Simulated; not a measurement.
# AlO2: one candidate of a structure search

Aim: relax a trial structure of AlO2 and see where it ends.

Program: an electronic-structure code. Level of theory: DFT PBE, scalar-relativistic, plane waves, PAW. These are calculated values, not measurements.

1 further run of the same task is left out (it didn't finish).

### 1 The system as given

It takes space group Fm-3m (No. 225, cubic). Conventional cell: a = 4.978 Å, b = 4.978 Å, c = 4.978 Å, α = 90.00°, β = 90.00°, γ = 90.00°. Around Al (site symmetry m-3m) lie 8 O at 2.16 Å. Around O (site symmetry -43m) lie 4 Al at 2.16 Å.

Coordinates:

```
Al O
1.0
     0.00000    2.48907    2.48907
     2.48907    0.00000    2.48907
     2.48907    2.48907    0.00000
Al O
1 2
Direct
  0.00000 0.00000 0.00000
  0.25000 0.25000 0.25000
  0.75000 0.75000 0.75000
```

The cell is invented: species swapped into a database cell of PrH2 (Fm-3m, No. 225), with Al on the Pr sites and O on the H sites. Lengths come from tabulated atomic sizes and are only a guess.

### 2 Probe: one point on a coarse mesh

Input file input.yaml:

```yaml
crystal:
  lattice:
    - [0.0, 2.48907339, 2.48907339]
    - [2.48907339, 0.0, 2.48907339]
    - [2.48907339, 2.48907339, 0.0]
  atoms:
    - { symbol: Al, position: [0.0, 0.0, 0.0] }
    - { symbol: O, position: [0.25, 0.25, 0.25] }
    - { symbol: O, position: [0.75, 0.75, 0.75] }
basis:
  ecutwfc: 420
kpoints:
  mp_grid: { grid: [6, 6, 6] }
hamiltonian:
  xc: pbe
scf:
  occupations: { method: gaussian, width: 0.1 }
  lower_state_search: "off"
output:
  forces: true
  stress: true
  eigenvalues: true
```

Started as:

```sh
> dft run input.yaml --threads 1 --pin off --max-ram 2560MiB --backend cpu --events-out ev --progress --plain --runs-dir out
```

Output (excerpt; [...] marks lines left out):

```text
Warning: RAYON_NUM_THREADS=1 ignored (pool sized by the plan → 1); use --threads N
[...]
Pseudopotentials: kind: paw
Pseudopotential: Al, paw, valence charge 3, recommended cutoff 420 eV (normal), Al.paw
Pseudopotential: O, paw, valence charge 6, recommended cutoff 420 eV (normal), O.paw
Functional definition: PBE
[...]
Crystal: 3 atoms, lattice volume = 30.842 Å³
Basis set: ecut = 420 eV, 609 PW (Γ), exchange–correlation on 48×48×48 points (8 copies of the dense FFT grid, shifted against one another)
Bands: 12, of which v1, the nominal top of the filled ones, is band 8 counted from 1 (7 counted from 0)
Symmetry: 48 space group operations
Space group: Fm-3m (ITA 225), of the structure as read, at distance tolerance 3.1e-5 Å
k-points: 16 of 216
[...]
SCF iter   1: F=—  HF=-1672.386682 eV  |F-HF|=—  |Δ(HF+E_count)|=         —  Δρ=2.39e-3  dr2=1.47e-3  ethr=1.77e-3  ⟨swp⟩=5.8  Hψ=1111  notcnv=0
[...]
SCF iter   6: F=-1672.386719 eV  HF=-1672.386719 eV  |F-HF|=4.55e-12  |Δ(HF+E_count)|=  5.69e-10  Δρ=2.44e-7  dr2=1.17e-11  ethr=1.47e-11  ⟨swp⟩=1.8  Hψ=615  notcnv=0
[...]
SCF converged after 6 iterations
Free energy (F): -1672.386719 eV
[...]
E sigma→0 (E₀):  -1672.380572 eV
Entropy (-TS):   -0.012295 eV (-4.098 meV/atom)
Fermi energy:    5.688982 eV
[...]
--- Forces (eV/Å), atoms counted from 1 ---
  atom   1  Al    -0.00000000    -0.00000000     0.00000000
  atom   2  O     -0.00000000    -0.00000000    -0.00000000
  atom   3  O     -0.00000000    -0.00000000     0.00000000
[...]
--- Stress (GPa, compression-positive) ---
      -24.000614       0.000000      -0.000000
       -0.000000     -24.000614      -0.000000
        0.000000      -0.000000     -24.000614
  P = ⅓ Tr σ = -24.0006 GPa (-240.006 kbar)
--- Band table (eV; the first three rows and the last of 16) ---
  k-point 0: bands = ["-13.1109", "-9.4579", "2.5381", "2.5381", "2.5381", "5.1301", "5.1301", "5.1301", "9.4109", "14.9317", "14.9317", "14.9317"]
[...]
```

Wall time 0.58 s (1 thread of Arm Neoverse V1, shared host); peak memory 0.25 GiB.

Read-out: pressure -24.0 GPa, largest force 0.00 eV/Å, gap on this mesh none (metal). A guess like this is first relaxed loosely on the coarse mesh.

### 3 Spin check on a coarse mesh

Changes to input.yaml since step 2:

```diff
@@ -7,4 +7,4 @@
     - { symbol: Al, position: [0.0, 0.0, 0.0] }
-    - { symbol: O, position: [0.25, 0.25, 0.25] }
-    - { symbol: O, position: [0.75, 0.75, 0.75] }
+    - { symbol: O, position: [0.25, 0.25, 0.25], spin: 1.0 }
+    - { symbol: O, position: [0.75, 0.75, 0.75], spin: 1.0 }
 basis:
@@ -22 +22,4 @@
   eigenvalues: true
+  populations: true
+magnetization:
+  spin_polarized: true
```

Started as:

```sh
> dft run input.yaml --threads 1 --pin off --max-ram 2560MiB --backend cpu --events-out ev --progress --plain --runs-dir out
```

Output (excerpt; [...] marks lines left out):

```text
[...]
SCF converged after 16 iterations
Magnetization: 0.8357 μB (7.9179 up, 7.0821 down)
Absolute magnetization: 0.9131 μB (∫|ρ↑−ρ↓|, with the PAW one-centre terms)
Spin contamination: 0.0031 ħ² per cell (⟨S²⟩ above its minimum at these occupations)
Per-site moments (μB) at R_I (Å): [(-0.013611852655706577, 0.8891853248948386), (0.41839700072833136, 0.8891853248948388), (0.41839700072833136, 0.8891853248948386)]
Free energy (F): -1672.394638 eV
[...]
E sigma→0 (E₀):  -1672.389724 eV
Entropy (-TS):   -0.009827 eV (-3.276 meV/atom)
Fermi energy:    5.738936 eV
[...]
--- Forces (eV/Å), atoms counted from 1 ---
  atom   1  Al    -0.00000000    -0.00000000    -0.00000000
  atom   2  O      0.00000000    -0.00000000    -0.00000000
  atom   3  O      0.00000000     0.00000000     0.00000000
[...]
--- Stress (GPa, compression-positive) ---
      -23.060888       0.000000       0.000000
        0.000000     -23.060888       0.000000
        0.000000       0.000000     -23.060888
  P = ⅓ Tr σ = -23.0609 GPa (-230.609 kbar)
--- Band table (eV; the first three rows and the last of 32) ---
  k-point 0 ↑: bands = ["-13.3764", "-9.8097", "2.2702", "2.2702", "2.2702", "4.8131", "4.8131", "4.8131", "9.3400", "14.9399", "14.9399", "14.9399", "19.9708"]
[...]
--- Löwdin populations: 3 sites ---
  site symbol       q [e]    m [muB]
     0     Al      1.7856    -0.0692
     1      O      6.5625     0.4538
     2      O      6.5625     0.4538
  spilling = 0.005962 (of n_electrons = 15.000000)
```

Run time: 1.8 s. Hardware: 1 thread of Arm Neoverse V1, shared host; peak memory 0.25 GiB.

By site:

| atom | moment in the atom's sphere (μB) | Löwdin electrons |
| --- | --- | --- |
| Al1 | -0.01 | 1.79 |
| O2 | 0.42 | 6.56 |
| O3 | 0.42 | 6.56 |

The same cell is solved with trial moments on O. The largest site moment that stays is 0.42 μB and the cell's total 0.84 μB. 

### 4 A loose first relaxation

Changes to input.yaml since step 3:

```diff
@@ -25 +25,6 @@
   spin_polarized: true
+relax:
+  adjacent_minimum: "off"
+  f_tol: 0.04
+  max_steps: 70
+  cell: { stress_tol: 0.4 }
```

Started as:

```sh
> dft run input.yaml --threads 1 --pin off --max-ram 2560MiB --backend cpu --events-out ev --progress --plain --runs-dir out
```

Output:

```text
Warning: RAYON_NUM_THREADS=1 ignored (pool sized by the plan → 1); use --threads N
Engine: dft, aarch64-unknown-linux-gnu
[... 4 set-up lines as earlier in the session ...]
  parameter kappa = 0.804
  parameter beta = 0.06672455060314922
  exchange = pbe_x(kappa = kappa, mu = beta*pi^2/3)
  correlation = pbe_c(beta = beta)
Crystal: 3 atoms, lattice volume = 30.842 Å³
Basis set: ecut = 420 eV, 609 PW (Γ), exchange–correlation on 48×48×48 points (8 copies of the dense FFT grid, shifted against one another)
Bands: 13, of which v1, the nominal top of the filled ones, is band 8 counted from 1 (7 counted from 0)
[... 2 set-up lines as earlier in the session ...]
Magnetic group: BNS 225.116 (UNI 1618), of the structure as read, at distance tolerance 3.1e-5 Å
k-points: 16 of 216
Non-local potential: Al, projectors of the file, l = 0: 2, l = 1: 2, l = 2: 1
Non-local potential: O, projectors of the file, l = 0: 2, l = 1: 2, l = 2: 1
PAW form: soft (Blöchl's): semilocal exchange-correlation on the pseudo side does not see the compensation charge
PAW one-centre angular grid: Al, 110 points (default); XC on 64 Gauss nodes
PAW one-centre angular grid: O, 110 points (default); XC on 64 Gauss nodes
Initial density: superposition of atomic densities (chi_scale 0.1, normalization cell, long waves kept (reshape's long-wave potential 0.00 eV rms))
Starting moments: Σ|m| = 2 μB on 2 of 3 sites
Initial wavefunctions: pseudopotential atomic-orbital guess
Functional: x = pbe(κ = 0.804, μ = 0.2195149727645171), c = pbe(β = 0.06672455060314922)
SCF iter   1: F=—  HF=-1672.832965 eV  |F-HF|=—  |Δ(HF+E_count)|=         —  Δρ=6.38e-2 (↑2.50e-2 ↓6.38e-2)  dr2=2.16e0  dr2_m=2.30e-1  M=1.000 μB ∫|m|=1.139 μB  β_m=0.30  ethr=3.10e-3  ⟨swp⟩=5.0  Hψ=2184  notcnv=0
preconditioner: auto → none  [metal: Δε(μ)=0.049 eV  Ē_g=16.979 eV  σ=0.100 eV  W_gap=0.27  n_scr=8 (ndim 8)  ℏωp=25.9 eV  f_vac=0.000  D(μ)=1.76/eV (n_scr^D=14)  sad-step TF]
SCF iter   2: F=—  HF=-1672.512473 eV  |F-HF|=—  |Δ(HF+E_count)|=   3.20e-1  Δρ=3.86e-2 (↑1.84e-2 ↓3.86e-2)  dr2=7.83e-1  dr2_m=1.16e-1  M=1.000 μB ∫|m|=1.129 μB  β_m=0.30  ethr=3.10e-3  ⟨swp⟩=2.6  Hψ=890  notcnv=0  defer=36
SCF iter   3: F=—  HF=-1672.365469 eV  |F-HF|=—  |Δ(HF+E_count)|=   1.47e-1  Δρ=2.13e-2 (↑2.13e-2 ↓1.58e-2)  dr2=8.56e-2  dr2_m=6.32e-2  M=1.000 μB ∫|m|=1.122 μB  β_m=0.30  ethr=3.10e-3  ⟨swp⟩=2.3  Hψ=707  notcnv=0  defer=36
SCF iter   4: F=—  HF=-1672.372763 eV  |F-HF|=—  |Δ(HF+E_count)|=   7.29e-3  Δρ=1.10e-2 (↑9.92e-3 ↓1.10e-2)  dr2=1.18e-3  dr2_m=3.06e-2  M=0.995 μB ∫|m|=1.111 μB  β_m=0.30  ethr=5.71e-4  ⟨swp⟩=3.1  Hψ=894  notcnv=0  defer=36
SCF iter   5: F=—  HF=-1672.380953 eV  |F-HF|=—  |Δ(HF+E_count)|=   8.19e-3  Δρ=8.03e-3 (↑7.87e-3 ↓8.03e-3)  dr2=3.03e-4  dr2_m=1.78e-2  M=0.985 μB ∫|m|=1.096 μB  β_m=0.30  ethr=7.87e-6  ⟨swp⟩=1.7  Hψ=503  notcnv=0  defer=36
SCF iter   6: F=—  HF=-1672.385590 eV  |F-HF|=—  |Δ(HF+E_count)|=   4.64e-3  Δρ=6.29e-3 (↑6.29e-3 ↓6.29e-3)  dr2=1.42e-6  dr2_m=1.12e-2  M=0.972 μB ∫|m|=1.079 μB  β_m=0.30  ethr=2.02e-6  ⟨swp⟩=2.1  Hψ=580  notcnv=0  defer=36
SCF iter   7: F=—  HF=-1672.388230 eV  |F-HF|=—  |Δ(HF+E_count)|=   2.64e-3  Δρ=5.20e-3 (↑5.20e-3 ↓5.16e-3)  dr2=1.24e-6  dr2_m=7.59e-3  M=0.958 μB ∫|m|=1.062 μB  β_m=0.30  ethr=9.50e-9  ⟨swp⟩=3.1  Hψ=796  notcnv=0  defer=36
Mixer restart at iter 7: flushing history
spin-set hold released at iteration 7 (site moments contracting): the magnetisation degrees of freedom join the quasi-Newton model from the next iteration; the mixer history was flushed
SCF iter   8: F=—  HF=-1672.389949 eV  |F-HF|=—  |Δ(HF+E_count)|=   1.72e-3  Δρ=4.41e-3 (↑4.41e-3 ↓4.35e-3)  dr2=1.20e-6  dr2_m=5.43e-3  M=0.944 μB ∫|m|=1.046 μB  β_m=0.41  ethr=8.26e-9  ⟨swp⟩=3.2  Hψ=789  notcnv=0  defer=36
SCF iter   9: F=—  HF=-1672.393499 eV  |F-HF|=—  |Δ(HF+E_count)|=   3.55e-3  Δρ=2.13e-3 (↑2.13e-3 ↓2.13e-3)  dr2=1.02e-7  dr2_m=1.28e-3  M=0.891 μB ∫|m|=0.983 μB  β_m=0.82  ethr=8.02e-9  ⟨swp⟩=3.5  Hψ=917  notcnv=0  defer=36
SCF iter  10: F=—  HF=-1672.394596 eV  |F-HF|=—  |Δ(HF+E_count)|=   1.10e-3  Δρ=3.54e-4 (↑1.61e-4 ↓3.54e-4)  dr2=1.67e-5  dr2_m=1.61e-5  M=0.826 μB ∫|m|=0.902 μB  β_m=0.70  ethr=6.81e-10  ⟨swp⟩=4.9  Hψ=1509  notcnv=0  defer=36
SCF iter  11: F=—  HF=-1672.394640 eV  |F-HF|=—  |Δ(HF+E_count)|=   4.39e-5  Δρ=1.74e-4 (↑1.74e-4 ↓7.71e-5)  dr2=1.17e-5  dr2_m=1.52e-6  M=0.834 μB ∫|m|=0.911 μB  β_m=0.54  ethr=6.81e-10  ⟨swp⟩=3.4  Hψ=854  notcnv=0  defer=36
SCF iter  12: F=—  HF=-1672.394637 eV  |F-HF|=—  |Δ(HF+E_count)|=   2.60e-6  Δρ=3.28e-5 (↑3.28e-5 ↓3.12e-5)  dr2=1.89e-9  dr2_m=2.89e-7  M=0.835 μB ∫|m|=0.912 μB  β_m=0.77  ethr=6.81e-10  ⟨swp⟩=3.2  Hψ=806  notcnv=0  defer=36
SCF iter  13: F=—  HF=-1672.394638 eV  |F-HF|=—  |Δ(HF+E_count)|=   2.17e-7  Δρ=2.54e-5 (↑2.43e-5 ↓2.54e-5)  dr2=3.79e-10  dr2_m=1.75e-7  M=0.837 μB ∫|m|=0.914 μB  β_m=0.73  ethr=1.26e-11  ⟨swp⟩=8.9  Hψ=2008  notcnv=0
iter 14 did not close the SCF: its close was put off for a magnetic moment that had not settled (scf_convergence_deferred on its scf_iter line)
SCF iter  14: F=-1672.394638 eV  HF=-1672.394638 eV  |F-HF|=1.06e-8  |Δ(HF+E_count)|=   1.51e-7  Δρ=1.03e-5 (↑9.92e-6 ↓1.03e-5)  dr2=4.10e-11  dr2_m=2.88e-8  M=0.836 μB ∫|m|=0.913 μB  β_m=0.87  ethr=2.52e-12  ⟨swp⟩=3.9  Hψ=1108  notcnv=0
iter 15 did not close the SCF: its close was put off for a magnetic moment that had not settled (scf_convergence_deferred on its scf_iter line)
SCF iter  15: F=-1672.394638 eV  HF=-1672.394638 eV  |F-HF|=5.46e-10  |Δ(HF+E_count)|=   2.84e-8  Δρ=2.31e-6 (↑2.27e-6 ↓2.31e-6)  dr2=7.64e-13  dr2_m=1.48e-9  M=0.836 μB ∫|m|=0.913 μB  β_m=0.93  ethr=1.00e-12  ⟨swp⟩=1.0  Hψ=1387  notcnv=0
SCF iter  16: F=-1672.394638 eV  HF=-1672.394638 eV  |F-HF|=9.32e-12  |Δ(HF+E_count)|=   1.51e-9  Δρ=3.10e-7 (↑3.10e-7 ↓3.08e-7)  dr2=4.25e-15  dr2_m=2.69e-11  M=0.836 μB ∫|m|=0.913 μB  ethr=1.00e-12  ⟨swp⟩=1.1  Hψ=1280  notcnv=0
SCF 1 converged in 16 iterations: F = -1672.394638 eV  dr2 = 4.25e-15
relax step   1: F+E_penalty+E_count = -1672.39463789 eV  Δ(F+E_penalty+E_count) = +0.000e0 eV  max|allowed force component| = 7.710e-19 eV/Å  Δτ_max = 0.0000 Å  P = -23.061 GPa  Ω = 30.842 Å³  (16 SCF iters, dr2 threshold 1.00e-7 eV, accepted)
[... from here on, the SCF cycles and remarks between the steps are left out ...]
relax step   2: F+E_penalty+E_count = -1672.70286720 eV  Δ(F+E_penalty+E_count) = -3.082e-1 eV  max|allowed force component| = 2.930e-17 eV/Å  Δτ_max = 0.0000 Å  P = -12.400 GPa  Ω = 28.236 Å³  energy of the carried Pulay correction = +1.283e-2 eV  (15 SCF iters, dr2 threshold 3.00e-7 eV, accepted)
relax step   3: F+E_penalty+E_count = -1672.78140653 eV  Δ(F+E_penalty+E_count) = -7.854e-2 eV  max|allowed force component| = 2.896e-17 eV/Å  Δτ_max = 0.0000 Å  P = +5.549 GPa  Ω = 25.714 Å³  energy of the carried Pulay correction = +2.638e-2 eV  (11 SCF iters, dr2 threshold 3.00e-7 eV, accepted)
relax step   4: F+E_penalty+E_count = -1672.78844476 eV  Δ(F+E_penalty+E_count) = -7.038e-3 eV  max|allowed force component| = 2.737e-17 eV/Å  Δτ_max = 0.0000 Å  P = -0.545 GPa  Ω = 26.444 Å³  energy of the carried Pulay correction = +2.233e-2 eV  (11 SCF iters, dr2 threshold 3.00e-7 eV, accepted)
relax step   5: F+E_penalty+E_count = -1672.78894114 eV  Δ(F+E_penalty+E_count) = -4.964e-4 eV  max|allowed force component| = 2.139e-17 eV/Å  Δτ_max = 0.0000 Å  P = -0.004 GPa  Ω = 26.375 Å³  energy of the carried Pulay correction = +2.271e-2 eV  (8 SCF iters, dr2 threshold 3.00e-7 eV, accepted)
relax step   6: F+E_penalty+E_count = -1672.78014177 eV  Δ(F+E_penalty+E_count) = +8.799e-3 eV  max|allowed force component| = 2.197e-17 eV/Å  Δτ_max = 0.0000 Å  P = -0.817 GPa  Ω = 26.375 Å³  stress off target by 8.17e-1 GPa  SCF on the basis re-selected at this cell (its energy is not comparable with the rows above)  (5 SCF iters)
relax step   7: F+E_penalty+E_count = -1672.78093967 eV  Δ(F+E_penalty+E_count) = -7.979e-4 eV  max|allowed force component| = 1.821e-17 eV/Å  Δτ_max = 0.0000 Å  P = +0.028 GPa  Ω = 26.271 Å³  energy of the carried Pulay correction = +5.412e-4 eV  (9 SCF iters, dr2 threshold 3.00e-7 eV, accepted)
relax step   8: F+E_penalty+E_count = -1672.78019278 eV  Δ(F+E_penalty+E_count) = +7.469e-4 eV  max|allowed force component| = 2.539e-17 eV/Å  Δτ_max = 0.0000 Å  P = -0.001 GPa  Ω = 26.271 Å³  stress off target by 5.33e-4 GPa  SCF on the basis re-selected at this cell (its energy is not comparable with the rows above)  (4 SCF iters)
basis re-selected at this cell: Δ(F+E_penalty+E_count) = +7.469e-4 eV, ΔP = -0.029 GPa vs the last step (what re-selecting the basis moved, of the pressure what is left beyond the Pulay correction that the steps carried, after the strain that the cell walked since its last selection, with what the two solves' SCF thresholds leave and, on support functions, any second-order correction that the steps lacked; it is no measure of the basis error at this ecutwfc). This SCF's stress stands 5.33e-4 GPa from its target on what of the cell is left free (relax.cell.stress_tol is 4.00e-1 GPa) and its largest allowed force component is 2.54e-17 eV/Å (relax.f_tol is 4.00e-2 eV/Å): within both
SCF converged after 4 iterations
Magnetization: 0.0000 μB (7.5000 up, 7.5000 down)
Absolute magnetization: 0.0000 μB (∫|ρ↑−ρ↓|, with the PAW one-centre terms)
Spin contamination: 0.0000 ħ² per cell (⟨S²⟩ above its minimum at these occupations)
Per-site moments (μB) at R_I (Å): [(-8.837373503150715e-8, 0.8428874813012344), (3.1218868219396116e-6, 0.8428874813012344), (3.121886821929507e-6, 0.8428874813012344)]
Free energy (F): -1672.780193 eV
Harris-Foulkes:  -1672.780193 eV  (|F-HF|=9.82e-11)
Internal energy: -1672.769801 eV  (E = F + TS)
E sigma→0 (E₀):  -1672.774997 eV
Entropy (-TS):   -0.010392 eV (-3.464 meV/atom)
Fermi energy:    7.753966 eV
--- Per-component energies (eV) ---
  E_band       = 10.191958
  E_kinetic    = 377.887952
  E_local      = -640.567210  (includes V_loc(G=0)·N_el)
  E_nonlocal   = 104.725378
  E_hartree    = 230.642418
  E_xc         = -188.510475
  E_vxc        = -219.068761  (∫ρ·V_xc dr)
  E_paw        = -782.533384  (= ΣΔE_a)
  E_vpaw       = -74.075035  (= ΣTr[D̂ρ^β])
  E_aug_tail   = 0.004778  (compensation charges beyond the density's cutoff)
  E_ewald      = -774.419259
  E_smearing   = -0.010392  (= −TS)
  E_closure    = 0.000000  (closes the sum)
  Σ components = -1672.780193   (vs F -1672.780193, Δ=0.00e0)
--- Forces (eV/Å), atoms counted from 1 ---
  atom   1  Al    -0.00000000    -0.00000000     0.00000000
  atom   2  O      0.00000000     0.00000000     0.00000000
  atom   3  O     -0.00000000    -0.00000000    -0.00000000
  max |Σ_I F_I| component: 4.63e-18 eV/Å
--- Stress (GPa, compression-positive) ---
       -0.000533       0.000000      -0.000000
        0.000000      -0.000533      -0.000000
       -0.000000      -0.000000      -0.000533
  P = ⅓ Tr σ = -0.0005 GPa (-0.005 kbar)
--- Band table (eV; the first three rows and the last of 32) ---
  k-point 0 ↑: bands = ["-12.3402", "-7.4126", "3.8639", "3.8639", "3.8639", "7.0954", "7.0954", "7.0954", "13.2731", "17.7507", "17.7507", "17.7507", "22.5598"]
  k-point 1 ↑: bands = ["-12.0322", "-7.7636", "3.7970", "3.9532", "3.9532", "6.2566", "6.6962", "6.6962", "14.4669", "17.5615", "18.3986", "18.3986", "23.0800"]
  k-point 2 ↑: bands = ["-11.1736", "-8.7057", "3.6579", "4.2712", "4.2712", "4.9871", "5.8057", "5.8057", "16.4297", "17.9700", "20.1156", "20.1156", "23.7836"]
  k-point 15 ↓: bands = ["-10.0393", "-9.2782", "0.4733", "1.6929", "3.5531", "6.2230", "7.9629", "8.3794", "15.7170", "19.1713", "20.0640", "22.2649", "23.4852"]
--- Relaxed structure (6 steps of the walk, 6 accepted, 2 SCFs on fresh bases) ---
  F+E_penalty+E_count = -1672.78019278 eV   max|allowed force component| = 2.539e-17 eV/Å   (the final SCF, on the basis selected at the relaxed cell)
  cell:  # Å, volume = 26.2709 Å³
    - [6.146271790171826e-34, 2.3594730386707075, 2.3594730386707075]
    - [2.359473038670707, -4.776704035754802e-35, 2.3594730386707075]
    - [2.359473038670707, 2.3594730386707075, 1.834333931842412e-33]
  atoms:
    - { symbol: Al, position: [1.270699160305796e-34, -1.3536493268325307e-34, 2.245867362945491e-35] }
    - { symbol: O, position: [0.2500000000000001, 0.25, 0.24999999999999994] }
    - { symbol: O, position: [0.7499999999999999, 0.7500000000000001, 0.75] }
--- Löwdin populations: 3 sites ---
  site symbol       q [e]    m [muB]
     0     Al      1.7325    -0.0000
     1      O      6.5843     0.0000
     2      O      6.5843     0.0000
  spilling = 0.006594 (of n_electrons = 15.000000)
```

Wall time 11 s (1 thread of Arm Neoverse V1, shared host); peak memory 0.26 GiB.

Step by step:

| step | energy from step 1 (eV/cell) | largest force component (eV/Å) | pressure (GPa) | volume (Å³) |
| --- | --- | --- | --- | --- |
| 1 | 0.0000 | 0.0000 | -23.06 | 30.84 |
| 2 | -0.3082 | 0.0000 | -12.40 | 28.24 |
| 3 | -0.3868 | 0.0000 | 5.55 | 25.71 |
| 4 | -0.3938 | 0.0000 | -0.54 | 26.44 |
| 5 | -0.3943 | 0.0000 | 0.00 | 26.37 |
| 6 | -0.3855 | 0.0000 | -0.82 | 26.37 |
| 7 | -0.3863 | 0.0000 | 0.03 | 26.27 |
| 8 | -0.3856 | 0.0000 | 0.00 | 26.27 |

Step 1 is the start. Steps 6, 8 each repeat the geometry before them on a plane-wave basis chosen anew, so the energy can jump there without any move.

Lengths and angles in the start's conventional setting:

|  | before | after | change |
| --- | --- | --- | --- |
| a (Å) | 4.978 | 4.719 | -5.2 % |
| b (Å) | 4.978 | 4.719 | -5.2 % |
| c (Å) | 4.978 | 4.719 | -5.2 % |
| volume (Å³/atom) | 10.28 | 8.76 | -14.8 % |
| shortest distance (Å) | 2.156 | 2.043 | -5.2 % |
| space group (0.01 Å) | Fm-3m | Fm-3m | same |

Forces and stress were held to the start's 48 operations: a distortion of lower symmetry was not tested.

By site:

| atom | Löwdin electrons |
| --- | --- |
| Al1 | 1.73 |
| O2 | 6.58 |
| O3 | 6.58 |

(Continued in part 2 of 2.)
